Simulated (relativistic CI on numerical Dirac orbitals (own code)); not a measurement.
**Og²⁺: one ion under different settings**

How much do the settings matter for Og²⁺? One ion, several inputs.

Program: relativistic CI on numerical Dirac orbitals (own code) version 3. Level of theory: Dirac-Coulomb-Breit CI, KLI orbitals optimised for each configuration, model QED (radiative potential, 1s self-energy scaled to tabulated hydrogen-like ionisation energies), numerical settings as typed. These are calculated values, not measurements, unless marked.

## (1) What is computed

| Quantity | Value |
| --- | --- |
| ion | Og²⁺ (Og III) |
| nuclear charge | 118 |
| electrons | 116 |
| isotope | A = 295 |

## (2) The usual input

The run's settings:

```ini
atom Og  Z=118  charge=2  electrons=116
nucleus A=295  rms_radius_fm=6.1352
hamiltonian dirac-coulomb  breit=on  qed=on  c_scale=1
orbitals kli  potential=per-configuration
slater_scale 1
correlation none
mixing on
grid step=0.0125 r_max=131.3
scf mixing=0.4 start=green max_iterations=150 tolerance=2e-08 node_fill=0.05
configurations
  [Rn] 5f14 6d10 7s2 7p4
  [Rn] 5f14 6d10 7s2 7p3 7d
  [Rn] 5f14 6d10 7s2 7p3 8s
end
```

Started as:

```sh
$ python run_levels.py task.json out
```

The settings of every run stand in task.json; they run in order.

Results of the run (chosen fields of its result record, rounded):

```text
{
  "status": "converged",
  "levels [i, E_cm, J2, conf, term, w_term, w_jj]": [
    [0, 0, 4, "7p4", "3P", 0.7073, 0.9981],
    [1, 12964.82, 0, "7p4", "1S", 0.614, 0.997],
    [2, 65311.71, 4, "7p3 8s", "3P*", 0.4568, 0.989],
    [3, 68949.515, 2, "7p3 8s", "1P*", 0.273, 0.9107],
    [4, 83292.258, 4, "7p3 7d", "3D*", 0.3397, 0.8576],
    [5, 86055.98, 6, "7p3 7d", "3F*", 0.2802, 0.7648],
    [6, 86700.541, 8, "7p3 7d", "3F*", 0.4768, 0.9925],
    [7, 87671.039, 0, "7p3 7d", "3P*", 0.583, 0.9882],
    [8, 88256.329, 2, "7p3 7d", "3P*", 0.3195, 0.9482],
    [9, 91845.957, 4, "7p3 7d", "3D*", 0.3247, 0.8515],
    [10, 92426.012, 2, "7p4", "3P", 1, 1],
    [11, 98439.285, 4, "7p4", "1D", 0.7073, 0.9981],
    [12, 100616.95, 6, "7p3 7d", "3D*", 0.3812, 0.7618],
    [13, 105435.05, 2, "7p3 7d", "3D*", 0.4248, 0.8643],
    "... 16 more rows left out ..."
  ],
  "total_energy [Ha]": -54638.155969,
  "n_levels_all": 53,
  "overlap": 4.28265e-11,
  "scf_iterations": [12, 12, 12],
  "orbital_energies [Ha]": {"1s": -8133.3, "2s": -1698.59, "2p1/2": -1665.84, "2p3/2": -1124.34, "3s": -461.864, "3p1/2": -443.642, "3p3/2": -311.547, "3d3/2": -280.904, "3d5/2": -260.037, "4s": -136.612, "4p1/2": -127.175, "4p3/2": -88.8174, "4d3/2": -73.7442, "4d5/2": -67.9461, "4f5/2": -48.3002, "4f7/2": -46.5668, "5s": -38.185, "5p1/2": -33.7724, "5p3/2": -22.4397, "5d3/2": -15.9055, "5d5/2": -14.3737, "5f5/2": -6.5365, "5f7/2": -6.18145, "6s": -8.77862, "6p1/2": -7.04541, "6p3/2": -4.33273, "6d3/2": -2.22473, "6d5/2": -1.97076, "7s": -1.76142, "7p1/2": -1.28909, "7p3/2": -0.89292},
  "configurations [conf, odd, states, E_av_Ha, breit_Ha, qed_Ha]": [
    ["7p4", 0, 15, -54805.19402, 98.99, 68.35],
    ["7p3 7d", 1, 200, -54804.62899, 98.99, 68.35],
    ["7p3 8s", 1, 40, -54804.73455, 98.99, 68.35]
  ],
  "scf_steps of the first configuration [iteration, E_Ha, residual, outer_eigenvalue_Ha]": [
    [1, -54734.69108, 3.72, -1.433],
    [2, -54794.92844, 1.77, -0.969],
    [3, -54803.84072, 0.63, -0.8786],
    [4, -54805.17788, 0.0846, -0.9077],
    [5, -54805.18487, 0.0317, -0.8974],
    [6, -54805.19102, 0.0106, -0.8902],
    [7, -54805.19455, 0.00279, -0.8937],
    [8, -54805.19395, 0.000176, -0.8929],
    [9, -54805.194, 9.98e-05, -0.8929],
    [10, -54805.19402, 1.82e-06, -0.8929],
    [11, -54805.19402, 7.11e-07, -0.8929],
    [12, -54805.19402, 8.79e-09, -0.8929]
  ]
}
```

Wall time 0.87 s (1 thread of Neoverse-N1, shared host).

## (3) End of the grid 393.9, iteration limit 30

Settings: those of step 2 with these lines changed.

```diff
@@ -7,4 +7,4 @@
 mixing on
-grid step=0.0125 r_max=131.3
-scf mixing=0.4 start=green max_iterations=150 tolerance=2e-08 node_fill=0.05
+grid step=0.0125 r_max=393.9
+scf mixing=0.4 start=green max_iterations=30 tolerance=2e-08 node_fill=0.05
 configurations
```

Result record:

```text
{
  "status": "converged",
  "levels [i, E_cm, J2, conf, term, w_term]": [
    [0, 0, 4, "7p4", "3P", 0.7073],
    [1, 12964.82, 0, "7p4", "1S", 0.614],
    [2, 65311.71, 4, "7p3 8s", "3P*", 0.4568],
    [3, 68949.515, 2, "7p3 8s", "1P*", 0.273],
    [4, 83292.258, 4, "7p3 7d", "3D*", 0.3397],
    [5, 86055.98, 6, "7p3 7d", "3F*", 0.2802],
    [6, 86700.541, 8, "7p3 7d", "3F*", 0.4768],
    [7, 87671.039, 0, "7p3 7d", "3P*", 0.583],
    "... 22 more rows left out ..."
  ],
  "total_energy [Ha]": -54638.155969,
  "n_levels_all": 53,
  "overlap": 4.28265e-11,
  "scf_iterations": [12, 12, 12],
  "orbital_energies [Ha]": {"1s": -8133.3, "2s": -1698.59, "2p1/2": -1665.84, "2p3/2": -1124.34, "3s": -461.864, "3p1/2": -443.642, "3p3/2": -311.547, "3d3/2": -280.904, "3d5/2": -260.037, "4s": -136.612, "4p1/2": -127.175, "4p3/2": -88.8174, "4d3/2": -73.7442, "4d5/2": -67.9461, "4f5/2": -48.3002, "4f7/2": -46.5668, "5s": -38.185, "5p1/2": -33.7724, "5p3/2": -22.4397, "5d3/2": -15.9055, "5d5/2": -14.3737, "5f5/2": -6.5365, "5f7/2": -6.18145, "6s": -8.77862, "6p1/2": -7.04541, "6p3/2": -4.33273, "6d3/2": -2.22473, "6d5/2": -1.97076, "7s": -1.76142, "7p1/2": -1.28909, "7p3/2": -0.89292},
  "configurations [conf, odd, states, E_av_Ha, breit_Ha, qed_Ha]": [
    ["7p4", 0, 15, -54805.19402, 98.99, 68.35],
    ["7p3 7d", 1, 200, -54804.62899, 98.99, 68.35],
    ["7p3 8s", 1, 40, -54804.73455, 98.99, 68.35]
  ],
  "scf_steps of the first configuration [iteration, E_Ha, residual, outer_eigenvalue_Ha]": [
    [1, -54734.69108, 3.72, -1.433],
    [2, -54794.92844, 1.77, -0.969],
    [3, -54803.84072, 0.63, -0.8786],
    [4, -54805.17788, 0.0846, -0.9077],
    [5, -54805.18487, 0.0317, -0.8974],
    [6, -54805.19102, 0.0106, -0.8902],
    [7, -54805.19455, 0.00279, -0.8937],
    [8, -54805.19395, 0.000176, -0.8929],
    [9, -54805.194, 9.98e-05, -0.8929],
    [10, -54805.19402, 1.82e-06, -0.8929],
    [11, -54805.19402, 7.11e-07, -0.8929],
    [12, -54805.19402, 8.79e-09, -0.8929]
  ]
}
```

It took 0.89 s on 1 thread of Neoverse-N1, shared host.

## (4) Iteration limit 30, grid step 0.02, Slater scale 0.6

Settings: those of step 3 with these lines changed.

```diff
@@ -4,6 +4,6 @@
 orbitals kli  potential=per-configuration
-slater_scale 1
+slater_scale 0.6
 correlation none
 mixing on
-grid step=0.0125 r_max=393.9
+grid step=0.02 r_max=131.3
 scf mixing=0.4 start=green max_iterations=30 tolerance=2e-08 node_fill=0.05
```

Result record:

```text
{
  "status": "converged",
  "levels [i, E_cm, J2, conf, term, w_term]": [
    [0, 0, 4, "7p4", "3P", 0.6915],
    [1, 7874.7434, 0, "7p4", "1S", 0.6359],
    [2, 64925.382, 4, "7p3 8s", "3P*", 0.4758],
    [3, 67571.801, 2, "7p3 8s", "1P*", 0.2992],
    [4, 84340.949, 4, "7p3 7d", "3D*", 0.3343],
    [5, 86199.049, 6, "7p3 7d", "3F*", 0.2848],
    [6, 87001.173, 0, "7p3 7d", "3P*", 0.6184],
    [7, 87361.096, 8, "7p3 7d", "3F*", 0.4983],
    "... 22 more rows left out ..."
  ],
  "total_energy [Ha]": -54638.152734,
  "n_levels_all": 53,
  "overlap": 8.70856e-10,
  "scf_iterations": [12, 12, 12],
  "orbital_energies [Ha]": {"1s": -8133.3, "2s": -1698.59, "2p1/2": -1665.84, "2p3/2": -1124.34, "3s": -461.864, "3p1/2": -443.642, "3p3/2": -311.547, "3d3/2": -280.904, "3d5/2": -260.037, "4s": -136.612, "4p1/2": -127.175, "4p3/2": -88.8174, "4d3/2": -73.7442, "4d5/2": -67.9461, "4f5/2": -48.3002, "4f7/2": -46.5668, "5s": -38.185, "5p1/2": -33.7724, "5p3/2": -22.4397, "5d3/2": -15.9055, "5d5/2": -14.3737, "5f5/2": -6.5365, "5f7/2": -6.18145, "6s": -8.77862, "6p1/2": -7.04541, "6p3/2": -4.33273, "6d3/2": -2.22473, "6d5/2": -1.97076, "7s": -1.76142, "7p1/2": -1.28909, "7p3/2": -0.89292},
  "configurations [conf, odd, states, E_av_Ha, breit_Ha, qed_Ha]": [
    ["7p4", 0, 15, -54805.19343, 98.99, 68.35],
    ["7p3 7d", 1, 200, -54804.62841, 98.99, 68.35],
    ["7p3 8s", 1, 40, -54804.73397, 98.99, 68.35]
  ],
  "scf_steps of the first configuration [iteration, E_Ha, residual, outer_eigenvalue_Ha]": [
    [1, -54734.69051, 3.72, -1.433],
    [2, -54794.92786, 1.77, -0.969],
    [3, -54803.84013, 0.63, -0.8786],
    [4, -54805.1773, 0.0846, -0.9077],
    [5, -54805.18429, 0.0317, -0.8974],
    [6, -54805.19044, 0.0106, -0.8902],
    [7, -54805.19396, 0.00279, -0.8937],
    [8, -54805.19336, 0.000176, -0.8929],
    [9, -54805.19341, 9.98e-05, -0.8929],
    [10, -54805.19343, 1.82e-06, -0.8929],
    [11, -54805.19343, 7.11e-07, -0.8929],
    [12, -54805.19343, 8.79e-09, -0.8929]
  ]
}
```

It took 0.55 s on 1 thread of Neoverse-N1, shared host.

## (5) Start potential bare, Breit term off

The run's settings:

```ini
atom Og  Z=118  charge=2  electrons=116
nucleus A=295  rms_radius_fm=6.1352
hamiltonian dirac-coulomb  breit=off  qed=on  c_scale=1
orbitals kli  potential=per-configuration
slater_scale 1
correlation none
mixing on
grid step=0.0125 r_max=131.3
scf mixing=0.4 start=bare max_iterations=150 tolerance=2e-08 node_fill=0.05
configurations
  [Rn] 5f14 6d10 7s2 7p4
  [Rn] 5f14 6d10 7s2 7p3 7d
  [Rn] 5f14 6d10 7s2 7p3 8s
end
```

Result record:

```text
{
  "status": "converged",
  "levels [i, E_cm, J2, conf, term, w_term]": [
    [0, 0, 4, "7p4", "3P", 0.7067],
    [1, 12969.228, 0, "7p4", "1S", 0.6148],
    [2, 65097.222, 4, "7p3 8s", "3P*", 0.4575],
    [3, 68742.866, 2, "7p3 8s", "1P*", 0.2736],
    [4, 83169.028, 4, "7p3 7d", "3D*", 0.3393],
    [5, 85947.975, 6, "7p3 7d", "3F*", 0.2804],
    [6, 86651.052, 8, "7p3 7d", "3F*", 0.4776],
    [7, 87545.309, 0, "7p3 7d", "3P*", 0.5843],
    "... 22 more rows left out ..."
  ],
  "total_energy [Ha]": -54737.149386,
  "n_levels_all": 53,
  "overlap": 4.2824e-11,
  "scf_iterations": [17, 19, 18],
  "orbital_energies [Ha]": {"1s": -8133.3, "2s": -1698.59, "2p1/2": -1665.84, "2p3/2": -1124.34, "3s": -461.864, "3p1/2": -443.642, "3p3/2": -311.547, "3d3/2": -280.904, "3d5/2": -260.037, "4s": -136.612, "4p1/2": -127.175, "4p3/2": -88.8174, "4d3/2": -73.7442, "4d5/2": -67.9461, "4f5/2": -48.3002, "4f7/2": -46.5668, "5s": -38.185, "5p1/2": -33.7724, "5p3/2": -22.4397, "5d3/2": -15.9055, "5d5/2": -14.3737, "5f5/2": -6.5365, "5f7/2": -6.18145, "6s": -8.77862, "6p1/2": -7.04541, "6p3/2": -4.33273, "6d3/2": -2.22473, "6d5/2": -1.97076, "7s": -1.76142, "7p1/2": -1.28909, "7p3/2": -0.89292},
  "configurations [conf, odd, states, E_av_Ha, breit_Ha, qed_Ha]": [
    ["7p4", 0, 15, -54805.19402, 0, 68.35],
    ["7p3 7d", 1, 200, -54804.62899, 0, 68.35],
    ["7p3 8s", 1, 40, -54804.73455, 0, 68.35]
  ],
  "scf_steps of the first configuration [iteration, E_Ha, residual, outer_eigenvalue_Ha]": [
    [1, -48760.11901, 26.2, -148.6],
    [2, -52977.43046, 16.5, -66.69],
    [3, -53725.21813, 25.2, -1.764],
    [4, -54154.67878, 15.5, -2.308],
    [5, -54764.54768, 2.55, -0.2388],
    [6, -54799.32335, 0.999, -0.827],
    [7, -54802.40888, 0.57, -0.656],
    [8, -54805.09552, 0.135, -0.8116],
    [9, -54805.08099, 0.125, -0.8684],
    [10, -54805.19098, 0.0162, -0.8772],
    [11, -54805.19233, 0.0107, -0.8829],
    [12, -54805.1938, 0.00128, -0.892],
    [13, -54805.19403, 5.3e-05, -0.893],
    [14, -54805.19401, 3.32e-05, -0.8929],
    [15, -54805.19402, 3.12e-05, -0.893],
    [16, -54805.19402, 4.85e-08, -0.8929],
    [17, -54805.19402, 1.95e-08, -0.8929]
  ]
}
```

Run time: 1.1 s. Hardware: 1 thread of Neoverse-N1, shared host.

(Continued in part 2 of 2.)
